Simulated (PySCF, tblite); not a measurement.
**C₃H₉FSeSi₂: geometry, infrared bands and NMR shifts**

What infrared bands and NMR shifts should C₃H₉FSeSi₂ (`C[C@@H]1C[Si@@H](F)[Se][SiH2]1`) show?

The runs use tblite 0.8.0 and PySCF 2.14.0, with density-fitted response routines of our own; the level of theory stands in each step. All values are computed, except where a source is named. Atoms count from 0, in the outputs and in this text.

**1. The starting structure**

16 atoms, charge 0, multiplicity 1; geometry from: force field or distance geometry start.

Bonds of the start (Å): C0–C1 1.53, C1–C2 1.46, C2–Si3 1.79, Si3–F4 1.68, Si3–Se5 2.29, Se5–Si6 2.28, Si6–C1 1.80, C0–H7 1.10, C0–H8 1.12, C0–H9 1.10, C1–H10 1.12, C2–H11 1.12, C2–H12 1.12, Si3–H13 1.48, Si6–H14 1.46, Si6–H15 1.49.

**2. Optimising the geometry with GFN2-xTB**

The job: settings as JSON, then the geometry in Å.

```
{"job": {"kind": "relax", "xc": "GFN2-xTB", "basis": "xTB"}, "charge": 0, "multiplicity": 1}
C     -1.090600    -1.404200     0.263100
C     -0.442300    -0.193000    -0.410600
C      1.012600    -0.279400    -0.348100
Si     1.864100     0.617400     0.950400
F      3.264100     1.391300     0.435900
Se     0.365700     2.238700     1.551100
Si    -1.231100     1.307100     0.209300
H     -0.468800    -1.764900     1.098000
H     -2.094600    -1.057900     0.613700
H     -1.299100    -2.170000    -0.503000
H     -0.740500    -0.296000    -1.480400
H      1.428600     0.003100    -1.345400
H      1.270500    -1.359800    -0.240400
H      2.208800    -0.184400     2.146100
H     -1.706300     2.237400    -0.806900
H     -2.348800     0.923600     1.123200
```

Run with:

```bash
$ OMP_NUM_THREADS=1 python probes_run.py task.json out
```

This one command runs all jobs of the session in turn.

Output:

```text
step      E/eV     max force
  0    -611.22459    3.756
  1    -611.67630    0.878
  2    -611.74842    0.586
  3    -611.80905    0.652
  4    -611.84996    0.589
  5    -611.88282    0.414
  6    -611.90035    0.264
  7    -611.91368    0.294
  8    -611.92431    0.270
  9    -611.93484    0.271
 10    -611.94347    0.259
 11    -611.95039    0.242
 12    -611.95704    0.213
 13    -611.96448    0.242
 14    -611.97256    0.266
 15    -611.97987    0.207
 16    -611.98554    0.191
 17    -611.99025    0.146
 18    -611.99506    0.163
 19    -612.00046    0.183
 20    -612.00573    0.219
 21    -612.01035    0.184
 22    -612.01510    0.176
 23    -612.02059    0.213
 24    -612.02673    0.210
 25    -612.03288    0.237
 26    -612.03823    0.219
 27    -612.04234    0.167
 28    -612.04592    0.150
 29    -612.05023    0.180
 30    -612.05503    0.191
 31    -612.05917    0.168
 32    -612.06182    0.180
 33    -612.06346    0.241
 34    -612.06716    0.164
 35    -612.07244    0.144
 36    -612.07870    0.180
 37    -612.08523    0.201
 38    -612.08965    0.167
 39    -612.09282    0.140
 40    -612.09641    0.123
 41    -612.10091    0.146
 42    -612.10462    0.125
 43    -612.10629    0.170
 44    -612.10711    0.100
 45    -612.10845    0.082
 46    -612.10968    0.085
 47    -612.11085    0.084
 48    -612.11185    0.081
 49    -612.11251    0.060
 50    -612.11294    0.054
 51    -612.11336    0.052
 52    -612.11389    0.053
 53    -612.11442    0.064
 54    -612.11486    0.052
 55    -612.11524    0.049
 56    -612.11575    0.061
 57    -612.11657    0.081
 58    -612.11767    0.110
 59    -612.11869    0.107
 60    -612.11943    0.070
 61    -612.11999    0.076
 62    -612.12055    0.077
 63    -612.12122    0.085
 64    -612.12190    0.079
 65    -612.12255    0.069
 66    -612.12320    0.060
 67    -612.12378    0.059
 68    -612.12425    0.052
 69    -612.12460    0.041
 70    -612.12488    0.040
 71    -612.12515    0.043
 72    -612.12541    0.038
 73    -612.12564    0.032
 74    -612.12583    0.040
 75    -612.12603    0.039
 76    -612.12626    0.033
 77    -612.12648    0.030
 78    -612.12664    0.029
 79    -612.12676    0.028
 80    -612.12688    0.028
 81    -612.12705    0.031
 82    -612.12725    0.029
 83    -612.12738    0.018
 84    -612.12744    0.012
 85    -612.12746    0.012
 86    -612.12749    0.014
 87    -612.12755    0.017
 88    -612.12761    0.021
 89    -612.12768    0.023
 90    -612.12774    0.021
 91    -612.12781    0.020
 92    -612.12792    0.024
 93    -612.12808    0.030
 94    -612.12826    0.031
 95    -612.12840    0.026
 96    -612.12851    0.022
 97    -612.12862    0.029
 98    -612.12877    0.033
 99    -612.12892    0.025
100    -612.12902    0.017
101    -612.12905    0.014
102    -612.12907    0.013
103    -612.12909    0.011
104    -612.12912    0.010
```

Hardware: 1 thread of Arm Neoverse V1, shared host.

Step by step: (not every step is listed)

| step | energy from step 0 (eV) | largest force (eV/Å) |
| --- | --- | --- |
| 0 | 0.0000 | 3.7556 |
| 1 | -0.4517 | 0.8781 |
| 2 | -0.5238 | 0.5865 |
| 3 | -0.5845 | 0.6520 |
| 4 | -0.6254 | 0.5890 |
| 5 | -0.6582 | 0.4140 |
| 6 | -0.6758 | 0.2642 |
| 7 | -0.6891 | 0.2936 |
| 8 | -0.6997 | 0.2704 |
| 17 | -0.7657 | 0.1455 |
| 26 | -0.8136 | 0.2188 |
| 35 | -0.8478 | 0.1436 |
| 44 | -0.8825 | 0.0996 |
| 53 | -0.8898 | 0.0641 |
| 62 | -0.8960 | 0.0775 |
| 71 | -0.9006 | 0.0434 |
| 80 | -0.9023 | 0.0278 |
| 89 | -0.9031 | 0.0228 |
| 98 | -0.9042 | 0.0332 |
| 99 | -0.9043 | 0.0248 |
| 100 | -0.9044 | 0.0169 |
| 101 | -0.9045 | 0.0137 |
| 102 | -0.9045 | 0.0135 |
| 103 | -0.9045 | 0.0107 |
| 104 | -0.9045 | 0.0100 |

Close pairs (by a distance rule), those that changed most:

| bond | before (Å) | after (Å) | change (Å) |
| --- | --- | --- | --- |
| C1–Si6 | 1.805 | 1.921 | +0.116 |
| C2–Si3 | 1.793 | 1.904 | +0.110 |
| C1–C2 | 1.459 | 1.528 | +0.069 |
| Si3–F4 | 1.680 | 1.611 | -0.069 |
| Si6–H15 | 1.494 | 1.459 | -0.035 |
| C0–H8 | 1.118 | 1.088 | -0.031 |
| Si3–H13 | 1.480 | 1.452 | -0.029 |
| C2–H12 | 1.116 | 1.091 | -0.025 |

The end geometry stands in the next job.

**3. Vibrational analysis with GFN2-xTB**

The job: settings as JSON, then the geometry in Å.

```
{"job": {"kind": "ir", "xc": "GFN2-xTB", "basis": "xTB"}, "charge": 0, "multiplicity": 1}
C     -0.996214    -1.411997     0.452806
C     -0.574734    -0.271063    -0.468449
C      0.947635    -0.213934    -0.588771
Si     1.770389     0.451110     0.993838
F      3.129754     1.197269     0.556125
Se     0.272195     1.953783     1.823030
Si    -1.241827     1.406924     0.186147
H     -0.631785    -1.244325     1.465590
H     -2.079756    -1.499168     0.488966
H     -0.590446    -2.360067     0.101427
H     -0.999372    -0.460864    -1.458788
H      1.227040     0.447430    -1.412758
H      1.340164    -1.201731    -0.833999
H      2.200661    -0.500194     2.002321
H     -1.224649     2.431851    -0.858348
H     -2.556656     1.283919     0.806935
```

Output:

```text
mode    cm-1     km/mol
  1      45.6      1.37
  2     104.6      2.62
  3     147.0      6.66
  4     181.3      2.36
  5     210.0     11.86
  6     230.9      2.76
  7     263.2      0.14
  8     330.7     26.64
  9     337.7     32.34
 10     373.3     19.89
 11     474.9     63.96
 12     491.3     12.64
 13     527.2      1.69
 14     568.8     73.64
 15     609.5     89.54
 16     662.2    171.78
 17     695.9    490.19
 18     721.9     42.85
 19     757.8    263.75
 20     785.8     96.90
 21     821.2    201.54
 22     951.2      4.24
 23    1007.9     13.58
 24    1032.8      4.77
 25    1103.8     12.99
 26    1154.9      7.97
 27    1210.1      4.82
 28    1278.8     14.48
 29    1304.8      0.92
 30    1420.0      5.68
 31    1467.8      1.94
 32    1498.6      1.11
 33    1507.0      3.72
 34    2254.1    267.20
 35    2291.2    245.73
 36    2341.5    250.12
 37    2931.9     37.45
 38    2957.9     34.50
 39    2978.4     21.92
 40    3006.0     50.42
 41    3015.0     29.94
 42    3035.5     19.59
```

Hardware: 1 thread of Arm Neoverse V1, shared host.

The strongest bands and the atoms that carry them (share of the mass-weighted mode):

| cm⁻¹ | km/mol | atoms |
| --- | --- | --- |
| 662 | 171.8 | H13 86 % |
| 696 | 490.2 | Si6 19 %, C1 19 %, H14 18 %, H15 17 % |
| 758 | 263.8 | H14 46 %, H15 46 % |
| 786 | 96.9 | C2 27 %, H12 26 %, H11 23 % |
| 821 | 201.5 | F4 45 %, Si3 40 % |
| 2254 | 267.2 | H14 97 % |
| 2291 | 245.7 | H15 97 % |
| 2342 | 250.1 | H13 97 % |

**4. Shielding tensors: PBE0/pcSseg-1**

The job, as its differences from that of step 3:

```diff
@@ -1,2 +1,2 @@
-{"job": {"kind": "ir", "xc": "GFN2-xTB", "basis": "xTB"}, "charge": 0, "multiplicity": 1}
+{"job": {"kind": "nmr", "xc": "PBE0", "basis": "pcSseg-1"}, "charge": 0, "multiplicity": 1}
 C     -0.996214    -1.411997     0.452806
```

With the program's defaults for keys left out, this is: GIAO PBE0/pcSseg-1 NMR shielding, non-relativistic, gas phase.

Output:

```text
coarse grid: 63248 points
cycle   1  E = -3199.0985230653  dE = -3.761e-01  |g| = 8.872e-01  |ddm| = 3.808e+00
cycle   2  E = -3199.0422477475  dE =  5.628e-02  |g| = 9.487e-01  |ddm| = 1.234e+00
cycle   3  E = -3199.1770690861  dE = -1.348e-01  |g| = 2.133e-01  |ddm| = 8.500e-01
cycle   4  E = -3199.1832697860  dE = -6.201e-03  |g| = 4.140e-02  |ddm| = 1.671e-01
cycle   5  E = -3199.1835755260  dE = -3.057e-04  |g| = 1.393e-02  |ddm| = 4.513e-02
cycle   6  E = -3199.1836173968  dE = -4.187e-05  |g| = 2.192e-03  |ddm| = 1.350e-02
cycle   7  E = -3199.1836183062  dE = -9.094e-07  |g| = 1.252e-03  |ddm| = 3.655e-03
final grid: 130504 points
cycle   8  E = -3199.1834719983  dE =  2.718e-07  |g| = 1.758e-03  |ddm| = 3.959e-03
cycle   9  E = -3199.1834711829  dE =  8.154e-07  |g| = 2.525e-03  |ddm| = 4.654e-03
cycle  10  E = -3199.1834727714  dE = -1.588e-06  |g| = 1.330e-04  |ddm| = 2.757e-03
cycle  11  E = -3199.1834727756  dE = -4.209e-09  |g| = 1.057e-05  |ddm| = 1.211e-04
cycle  12  E = -3199.1834727756  dE = -1.910e-11  |g| = 7.482e-06  |ddm| = 1.656e-05
converged SCF energy = -3199.1834727756

GIAO shielding tensors (ppm)
atom      isotropic    diamagn.    paramagn.     s11        s22        s33       span
  0 C      165.360     248.676     -83.316    144.542    162.587    188.951     44.409
  1 C      165.188     250.944     -85.756    153.667    164.363    177.533     23.866
  2 C      159.012     254.456     -95.444    140.474    157.471    179.090     38.616
  3 Si     294.238     876.601    -582.363    232.114    320.708    329.892     97.778
  4 F      343.710     465.068    -121.358    317.869    335.789    377.473     59.604
  5 Se    2344.780    3004.992    -660.212   2034.414   2327.093   2672.834    638.421
  6 Si     348.203     880.216    -532.013    277.951    362.582    404.077    126.126
  7 H       30.920      31.172      -0.252     25.712     32.143     34.906      9.194
  8 H       30.564      30.129       0.436     25.311     27.657     38.725     13.414
  9 H       30.708      30.539       0.169     26.011     28.035     38.079     12.068
 10 H       29.954      32.106      -2.152     25.333     26.865     37.664     12.331
 11 H       30.446      31.859      -1.413     26.077     27.328     37.933     11.856
 12 H       30.383      31.719      -1.336     25.628     28.368     37.154     11.526
 13 H       25.523      28.317      -2.794     21.630     23.239     31.701     10.071
 14 H       26.479      29.162      -2.683     21.884     23.967     33.586     11.702
 15 H       26.784      29.239      -2.455     22.564     24.325     33.464     10.900
```

It took 58 s on 1 thread of Arm Neoverse V1, shared host; peak memory 0.89 GiB.

Shifts follow as δ = σ(reference) − σ, with reference shieldings (ppm) from runs at the same level and on the same kind of geometry: ¹H TMS 31.72, ¹³C TMS 186.9, ²⁹Si TMS 349.2, ¹⁹F CFCl3 170.9, ⁷⁷Se Me2Se 1758. The references are single molecules in the gas phase, so shifts against H2O, NH3, PH3, H3PO4 or CFCl3 are not on the usual liquid scales and can be off by tens of ppm. Atoms listed in one row are averaged.

| atoms | environment | σ (ppm) | δ (ppm) |
| --- | --- | --- | --- |
| C2 | sp3 CH2 bonded to Si | 159.0 | 27.9 |
| C1 | sp3 CH bonded to Si | 165.2 | 21.7 |
| C0 | methyl carbon | 165.4 | 21.6 |
| H13 | hydrogen on a silicon bonded to C, F, Se, in a 5-membered ring | 25.52 | 6.19 |
| H14 | hydrogen on a silicon bonded to C, Se, in a 5-membered ring | 26.48 | 5.24 |
| H15 | hydrogen on a silicon bonded to C, Se, in a 5-membered ring | 26.78 | 4.93 |
| H10 | hydrogen on an sp3 CH bonded to Si | 29.95 | 1.76 |
| H12 | hydrogen on an sp3 CH2 bonded to Si | 30.38 | 1.33 |
| H11 | hydrogen on an sp3 CH2 bonded to Si | 30.45 | 1.27 |
| H7, H8, H9 | hydrogen on a methyl carbon | 30.73 | 0.99 |
| Si3 | silicon bonded to C, F, Se, H, in a 5-membered ring | 294.2 | 54.9 |
| Si6 | silicon bonded to C, Se, 2 H, in a 5-membered ring | 348.2 | 1.0 |
| F4 | fluorine bonded to Si | 343.7 | -172.8 |
| Se5 | selenium bonded to 2 Si, in a 5-membered ring | 2345 | -586 |

The run also stored atomic charges by several schemes (e):

| atoms | Mulliken | IAO | Hirshfeld | ESP fit |
| --- | --- | --- | --- | --- |
| C0 | -0.23 | -0.41 | -0.12 | -0.33 |
| C1 | -0.58 | -0.35 | -0.10 | -0.12 |
| C2 | -0.51 | -0.56 | -0.16 | -0.64 |
| Si3 | 1.05 | 1.07 | 0.39 | 0.67 |
| F4 | -0.41 | -0.53 | -0.21 | -0.30 |
| Se5 | -0.64 | -0.36 | -0.14 | -0.30 |
| Si6 | 0.68 | 0.63 | 0.30 | 0.36 |

Mayer bond orders: C0–C1 1.02, C1–C2 1.01, C2–Si3 0.91, Si3–F4 0.94, Si3–Se5 0.92, Se5–Si6 0.92, Si6–C1 0.88.

Ring of atoms C1, C2, Si3, Se5, Si6: NICS(0) -6.3, NICS(1) -4.1, NICS(1)zz -2.1 ppm (means of both faces).

The fields below are evaluated on a grid from the run's orbitals.

Frontier orbitals at PBE0/pcSseg-1, with the share of their density that lies nearest to each atom:

| orbital | energy (eV) | lies on |
| --- | --- | --- |
| HOMO | -7.10 | Se5 79 % |
| LUMO | -0.27 | Si6 19 %; Se5 18 %; H14, H15 about 13 % each |

ELF in a plane through or near 4 of the atoms.

Ten even steps from '0' (0.00) to '9' (1.00):
```
0000000000000000000000000000
0000000000000000000000000000
0000000000000000000000000000
0000000000000000100000000000
0000000000000038961000000000
0000000000000059982000000000
0000000221000037864662000000
0000001686200046339999100000
0000000485431036359999000000
0000222216122012324641000000
0001466427522012200000000000
0001477521373233236642000000
0000244116765760159999200000
0000000016765871179999200000
0000000047877763279997000000
0000000147887421123431000000
0000000014554100000000000000
0000000000010000000000000000
0000000000000000000000000000
0000000000000000000000000000
```
The map spans 11.8 Å across and 10.4 Å up, centred on the molecule. Atoms in the plane (x, y in Å): C0 (1.2, 1.2), Si3 (-1.9, -0.1), H8 (2.3, 1.1), H15 (2.2, -1.8).

On the surface of density 0.002 e/bohr³ the electrostatic potential runs from -1.13 V near F4 to 1.31 V near H15.

**5. Summary of results**

```
                                                              quantity                                         value
                             strongest single infrared mode (GFN2-xTB)                          696 cm⁻¹, 490 km/mol
                                          zero-point energy (GFN2-xTB)                                 70.2 kcal/mol
                                ¹³C shifts against TMS (PBE0/pcSseg-1)                          27.9, 21.7, 21.6 ppm
¹H shifts against TMS (PBE0/pcSseg-1, means over atoms taken as alike)  6.19, 5.24, 4.93, 1.76, 1.33, 1.27, 0.99 ppm
                               ²⁹Si shifts against TMS (PBE0/pcSseg-1)                                 54.9, 1.0 ppm
                              ¹⁹F shifts against CFCl3 (PBE0/pcSseg-1)                                    -172.8 ppm
                             ⁷⁷Se shifts against Me2Se (PBE0/pcSseg-1)                                      -586 ppm
                                 surface potential, least and greatest                            -1.13 V and 1.31 V
```

What this shows: The optimisation took 104 steps and gained 0.905 eV; among the close pairs (by a distance rule), C1–Si6 changed most, from 1.805 to 1.921 Å. All 42 modes are real, so the xTB geometry is a minimum. The strongest single mode, at 696 cm⁻¹, has its largest shares on Si6, C1, H14 and H15 (the list is cut at 4 atoms). Unscaled tight-binding wavenumbers are off by several per cent, some by more. Its intensities can rank the bands wrongly. At PBE0/pcSseg-1: Shielding is most anisotropic at Se5 (span 638 ppm, paramagnetic term -660 ppm). Spin-orbit coupling is left out, which matters for shieldings and couplings at and beside the heavy atoms.
